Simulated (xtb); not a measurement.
# GFN2-xTB run of CH6NOPSi (SMILES C=N[SiH](O)P)

Aim: a geometry optimisation of CH6NOPSi. 

The calculation is run with xtb 6.7.1.

2 further runs of the same task are left out: 1 that didn't finish, 1 set aside as unsound or not needed.

## Step 1: The structure to begin with

The species is CH6NOPSi (11 atoms), meant as a singlet with charge 0. SMILES: `C=N[SiH](O)P`. The coordinates come from a GFN2-xTB relaxation. This is one conformer, not always the lowest. The run starts from this shape.

Bond lengths: C1–N2 1.246 Å, N2–Si3 1.739 Å, Si3–O4 1.623 Å, Si3–P5 2.241 Å, C1–H6 1.097 Å, C1–H7 1.087 Å, Si3–H8 1.464 Å, O4–H9 0.954 Å, P5–H10 1.382 Å, P5–H11 1.387 Å. Some angles: C1–N2–Si3 129.0°, N2–Si3–O4 107.6°, N2–Si3–P5 113.1°, O4–Si3–P5 103.5°, N2–C1–H6 124.3°, N2–C1–H7 119.5°, N2–Si3–H8 103.2°, O4–Si3–H8 111.5°, P5–Si3–H8 117.7°, Si3–O4–H9 119.4°.

## Step 2: A geometry optimisation at GFN2-xTB

geom.xyz

```xyz
11

C     -1.052390     0.856460     1.533290
N     -0.356270    -0.155800     1.322370
Si     0.534020    -0.593970    -0.106200
O      0.070560    -2.090020    -0.533680
P     -0.000890     0.650950    -1.890730
H     -1.209920     1.661220     0.804950
H     -1.550620     0.973750     2.492000
H      1.925390    -0.571900     0.347530
H     -0.107530    -2.736840     0.144920
H      1.062880     0.235330    -2.668850
H      0.684780     1.770830    -1.445590
```

Started as:

```
xtb geom.xyz -o vtight | tee xtb.out
```

Log:

```text
* xtb version 6.7.1
   ID    Z sym.   atoms
    1    6 C      1
    2    7 N      2
    3   14 Si     3
    4    8 O      4
    5   15 P      5
    6    1 H      6-11

           -------------------------------------------------
          |                Calculation Setup                |
           -------------------------------------------------

          program call               : xtb geom.xyz -o vtight
          coordinate file            : geom.xyz
          omp threads                :                     1

           -------------------------------------------------
          |                 G F N 2 - x T B                 |
           -------------------------------------------------

      * Hamiltonian:
        H0-scaling (s, p, d)           1.850000    2.230000    2.230000
        zeta-weighting                 0.500000
      * Dispersion:
        s8                             2.700000
        a1                             0.520000
        a2                             5.000000
        s9                             5.000000
      * Repulsion:
        kExp                           1.500000    1.000000
        rExp                           1.000000
      * Coulomb:
        alpha                          2.000000
        third order                    shell-resolved
        anisotropic                    true
        a3                             3.000000
        a5                             4.000000
        cn-shift                       1.200000
        cn-exp                         4.000000
        max-rad                        5.000000

          ...................................................
          :                      SETUP                      :
          :.................................................:
          :  # basis functions                  38          :
          :  # atomic orbitals                  36          :
          :  # shells                           18          :
          :  # electrons                        30          :
          :  max. iterations                   250          :
          :  Hamiltonian                  GFN2-xTB          :
          :  restarted?                      false          :
          :  GBSA solvation                  false          :
          :  PC potential                    false          :
          :  electronic temp.          300.0000000     K    :
          :  accuracy                    1.0000000          :
          :  -> integral cutoff          0.2500000E+02      :
          :  -> integral neglect         0.1000000E-07      :
          :  -> SCF convergence          0.1000000E-05 Eh   :
          :  -> wf. convergence          0.1000000E-03 e    :
          :  Broyden damping             0.4000000          :
          :  net charge                          0          :
          :  unpaired electrons                  0          :
          ...................................................

 iter      E             dE          RMSdq      gap      omega  full diag
   1    -16.5650718 -0.165651E+02  0.692E+00    3.36       0.0  T
   2    -16.6149023 -0.498304E-01  0.401E+00    3.02       1.0  T
   3    -16.6107187  0.418357E-02  0.236E+00    2.43       1.0  T
[... 9 lines of this table left out ...]
  13    -16.6233201 -0.273101E-09  0.227E-04    2.58     132.6  T

   *** convergence criteria satisfied after 13 iterations ***

         #    Occupation            Energy/Eh            Energy/eV
      -------------------------------------------------------------
         1        2.0000           -0.7720868             -21.0096
       ...           ...                  ...                  ...
         9        2.0000           -0.4839546             -13.1691
        10        2.0000           -0.4726508             -12.8615
        11        2.0000           -0.4571784             -12.4405
[... 8 lines of this table left out ...]
        20                         -0.1179668              -3.2100
       ...                                ...                  ...
        36                          1.0393722              28.2828
      -------------------------------------------------------------
                  HL-Gap            0.0947313 Eh            2.5778 eV
             Fermi-level           -0.3199172 Eh           -8.7054 eV

 SCC (total)                   0 d,  0 h,  0 min,  0.008 sec
 SCC setup                      ...        0 min,  0.000 sec (  1.066%)
 Dispersion                     ...        0 min,  0.000 sec (  0.594%)
 classical contributions        ...        0 min,  0.000 sec (  0.188%)
 integral evaluation            ...        0 min,  0.001 sec ( 14.385%)
 iterations                     ...        0 min,  0.004 sec ( 50.937%)
 molecular gradient             ...        0 min,  0.002 sec ( 30.884%)
 printout                       ...        0 min,  0.000 sec (  1.831%)

[... 3 lines left out ...]
         :: total energy             -16.458422466413 Eh    ::
[... 39 lines left out ...]
          :   energy convergence         0.1000000E-06 Eh   :
          :   grad. convergence          0.2000000E-03 Eh/α :
[... 26 lines left out ...]
 * total energy  :   -16.4584225 Eh     change       -0.2327383E-09 Eh
[... 16 lines left out ...]
 * total energy  :   -16.4584244 Eh     change       -0.1960224E-05 Eh
[... 18 lines left out ...]
 * total energy  :   -16.4584275 Eh     change       -0.3026028E-05 Eh
[... 17 lines left out ...]
 * total energy  :   -16.4584292 Eh     change       -0.1786421E-05 Eh
[... 18 lines left out ...]
 * total energy  :   -16.4584297 Eh     change       -0.5007730E-06 Eh
[... 17 lines left out ...]
 * total energy  :   -16.4584304 Eh     change       -0.6492616E-06 Eh
[... 16 lines left out ...]
 * total energy  :   -16.4584306 Eh     change       -0.1619462E-06 Eh
[... 15 lines left out ...]
 * total energy  :   -16.4584307 Eh     change       -0.1106910E-06 Eh
[... 15 lines left out ...]
 * total energy  :   -16.4584308 Eh     change       -0.8881134E-07 Eh
[... 4 lines left out ...]
   *** GEOMETRY OPTIMIZATION CONVERGED AFTER 9 ITERATIONS ***
[... 2 lines left out ...]
 total energy gain   :        -0.0000083 Eh       -0.0052 kcal/mol
[... 15 lines left out ...]
 final structure:
[... 38 lines left out ...]
          |                Final Singlepoint                |
[... 18 lines left out ...]
          :  -> SCF convergence          0.1000000E-05 Eh   :
          :  -> wf. convergence          0.1000000E-03 e    :
[... 10 lines left out ...]
   *** convergence criteria satisfied after 3 iterations ***
[... 16 lines left out ...]
 SCC (total)                   0 d,  0 h,  0 min,  0.005 sec
 SCC setup                      ...        0 min,  0.000 sec (  1.205%)
 Dispersion                     ...        0 min,  0.000 sec (  0.597%)
 classical contributions        ...        0 min,  0.000 sec (  0.197%)
 integral evaluation            ...        0 min,  0.001 sec ( 22.267%)
 iterations                     ...        0 min,  0.001 sec ( 26.910%)
 molecular gradient             ...        0 min,  0.002 sec ( 46.197%)
 printout                       ...        0 min,  0.000 sec (  2.472%)

         :::::::::::::::::::::::::::::::::::::::::::::::::::::
         ::                     SUMMARY                     ::
         :::::::::::::::::::::::::::::::::::::::::::::::::::::
         :: total energy             -16.458430751699 Eh    ::
         :: gradient norm              0.000087982994 Eh/a0 ::
         :: HOMO-LUMO gap              2.576112244277 eV    ::
         ::.................................................::
         :: SCC energy               -16.623391427572 Eh    ::
         :: -> isotropic ES            0.047134837400 Eh    ::
         :: -> anisotropic ES          0.001119075410 Eh    ::
         :: -> anisotropic XC          0.010044645721 Eh    ::
         :: -> dispersion             -0.007484090496 Eh    ::
         :: repulsion energy           0.164960675873 Eh    ::
         :: add. restraining           0.000000000000 Eh    ::
         :: total charge              -0.000000000000 e     ::
         :::::::::::::::::::::::::::::::::::::::::::::::::::::

           -------------------------------------------------
          |                Property Printout                |
           -------------------------------------------------

    * Orbital Energies and Occupations

         #    Occupation            Energy/Eh            Energy/eV
      -------------------------------------------------------------
         1        2.0000           -0.7720450             -21.0084
       ...           ...                  ...                  ...
         3        2.0000           -0.6454032             -17.5623
         4        2.0000           -0.6217690             -16.9192
         5        2.0000           -0.5721759             -15.5697
[... 20 lines of this table left out ...]
        26                          0.1120863               3.0500
       ...                                ...                  ...
        36                          1.0398004              28.2944
      -------------------------------------------------------------
                  HL-Gap            0.0946704 Eh            2.5761 eV
             Fermi-level           -0.3198116 Eh           -8.7025 eV

     #   Z          covCN         q      C6AA      α(0)
     1   6 C        2.830     0.060    26.644     8.458
     2   7 N        1.730    -0.293    28.357     7.879
     3  14 Si       3.511     0.543    99.088    19.239
[... 7 lines of this table left out ...]
    11   1 H        0.977     0.009     2.904     2.663

 Mol. C6AA /au·bohr⁶  :       2224.765044
 Mol. C8AA /au·bohr⁸  :      81632.144245
 Mol. α(0) /au        :         79.954602

Wiberg/Mayer (AO) data.
largest (>0.10) Wiberg bond orders for each atom

 ---------------------------------------------------------------------------
     #   Z sym  total        # sym  WBO       # sym  WBO       # sym  WBO
 ---------------------------------------------------------------------------
     1   6 C    3.954 --     2 N    2.009     7 H    0.959     6 H    0.949
     2   7 N    3.189 --     1 C    2.009     3 Si   1.020
     3  14 Si   4.040 --     4 O    1.180     2 N    1.020     5 P    0.917
                             8 H    0.851
     4   8 O    2.186 --     3 Si   1.180     9 H    0.885
     5  15 P    3.048 --    11 H    0.982    10 H    0.977     3 Si   0.917
     6   1 H    0.999 --     1 C    0.949
[... 4 lines of this table left out ...]
    11   1 H    1.000 --     5 P    0.982
 ---------------------------------------------------------------------------

Topologies differ in total number of bonds
Writing topology from bond orders to xtbtopo.mol

molecular dipole:
                 x           y           z       tot (Debye)
 q only:        0.186      -0.155       0.684
   full:        0.252       0.078       0.643       1.765
molecular quadrupole (traceless):
                xx          xy          yy          xz          yz          zz
 q only:        0.725      -0.768       2.653      -2.114      -0.313      -3.379
  q+dip:        1.604      -0.690       2.856      -4.180       0.258      -4.460
   full:        0.607      -0.122       4.363      -4.781       0.357      -4.971

           -------------------------------------------------
          |                Geometry Summary                 |
           -------------------------------------------------

      molecular mass/u    :      107.1237492
   center of mass at/Å    :       -0.0100858      -0.1892380      -0.3113238
  moments of inertia/u·Å² :        0.1360164E+03   0.1999173E+03   0.3036074E+03
rotational constants/cm⁻¹ :        0.1239382E+00   0.8432304E-01   0.5552444E-01

 * 10 selected distances

     #   Z          #   Z                                           value/Å
     1   6 C        2   7 N                                       1.2466871
     2   7 N        3  14 Si                                      1.7392985
     3  14 Si       4   8 O                                       1.6229069
     3  14 Si       5  15 P                                       2.2406232 (max)
     1   6 C        6   1 H                                       1.0968674
     1   6 C        7   1 H                                       1.0867220
     3  14 Si       8   1 H                                       1.4637416
     4   8 O        9   1 H                                       0.9539525 (min)
     5  15 P       10   1 H                                       1.3817891
     5  15 P       11   1 H                                       1.3863322

 * 8 distinct bonds (by element types)

   Z      Z             #   av. dist./Å        max./Å        min./Å
   1 H    6 C           2     1.0917947     1.0968674     1.0867220
   6 C    7 N           1     1.2466871     1.2466871     1.2466871
   1 H    8 O           1     0.9539525     0.9539525     0.9539525
[... 4 lines of this table left out ...]
  14 Si  15 P           1     2.2406232     2.2406232     2.2406232

optimized geometry written to: xtbopt.xyz

           -------------------------------------------------
          | TOTAL ENERGY              -16.458430751699 Eh   |
          | GRADIENT NORM               0.000087982994 Eh/α |
          | HOMO-LUMO GAP               2.576112244277 eV   |
           -------------------------------------------------

------------------------------------------------------------------------
------------------------------------------------------------------------
 total:
 * wall-time:     0 d,  0 h,  0 min,  0.076 sec
 *  cpu-time:     0 d,  0 h,  0 min,  0.076 sec
 * ratio c/w:     1.000 speedup
 SCF:
 * wall-time:     0 d,  0 h,  0 min,  0.008 sec
 *  cpu-time:     0 d,  0 h,  0 min,  0.008 sec
 * ratio c/w:     1.000 speedup
 ANC optimizer:
 * wall-time:     0 d,  0 h,  0 min,  0.057 sec
 *  cpu-time:     0 d,  0 h,  0 min,  0.057 sec
 * ratio c/w:     1.000 speedup
```

Standard error:

```text
normal termination of xtb
```

It took 0.11 s on 1 thread of Intel Xeon at 2.70GHz, shared host.

Steps, from the record of the run:

```tsv
step	energy from the first frame kept (eV)
0	0.0000
1	-0.0001
2	-0.0001
3	-0.0002
4	-0.0002
5	-0.0002
6	-0.0002
7	-0.0002
8	-0.0002
```

After the run. Bond lengths: C1–N2 1.247 Å, N2–Si3 1.739 Å, Si3–O4 1.623 Å, Si3–P5 2.241 Å, C1–H6 1.097 Å, C1–H7 1.087 Å, Si3–H8 1.464 Å, O4–H9 0.954 Å, P5–H10 1.382 Å, P5–H11 1.386 Å. Some angles: C1–N2–Si3 129.0°, N2–Si3–O4 107.8°, N2–Si3–P5 113.1°, O4–Si3–P5 103.3°, N2–C1–H6 124.3°, N2–C1–H7 119.5°, N2–Si3–H8 103.2°, O4–Si3–H8 111.6°, P5–Si3–H8 117.8°, Si3–O4–H9 119.8°.

## Step 3: Results

At GFN2-xTB:

| quantity | value |
| --- | --- |
| total energy at the end | -16.45843 Eh |
| dipole moment | 1.76 D |
| HOMO energy | -9.99 eV |
| LUMO energy | -7.41 eV |
| HOMO–LUMO gap | 2.58 eV |
| dispersion energy | -19.65 kJ/mol |
| mean polarisability (D4 model) | 80.0 bohr³ |

What this shows: At the final geometry: Bond lengths: C1–N2 1.247 Å, N2–Si3 1.739 Å, Si3–O4 1.623 Å, Si3–P5 2.241 Å, C1–H6 1.097 Å, C1–H7 1.087 Å, Si3–H8 1.464 Å, O4–H9 0.954 Å, P5–H10 1.382 Å, P5–H11 1.386 Å. Some angles: C1–N2–Si3 129.0°, N2–Si3–O4 107.8°, N2–Si3–P5 113.1°, O4–Si3–P5 103.3°, N2–C1–H6 124.3°, N2–C1–H7 119.5°, N2–Si3–H8 103.2°, O4–Si3–H8 111.6°, P5–Si3–H8 117.8°, Si3–O4–H9 119.8°. The optimisation took 9 steps and changed the energy by -0.000 eV. Mulliken charges run from -0.47 on O4 to +0.54 on Si3.
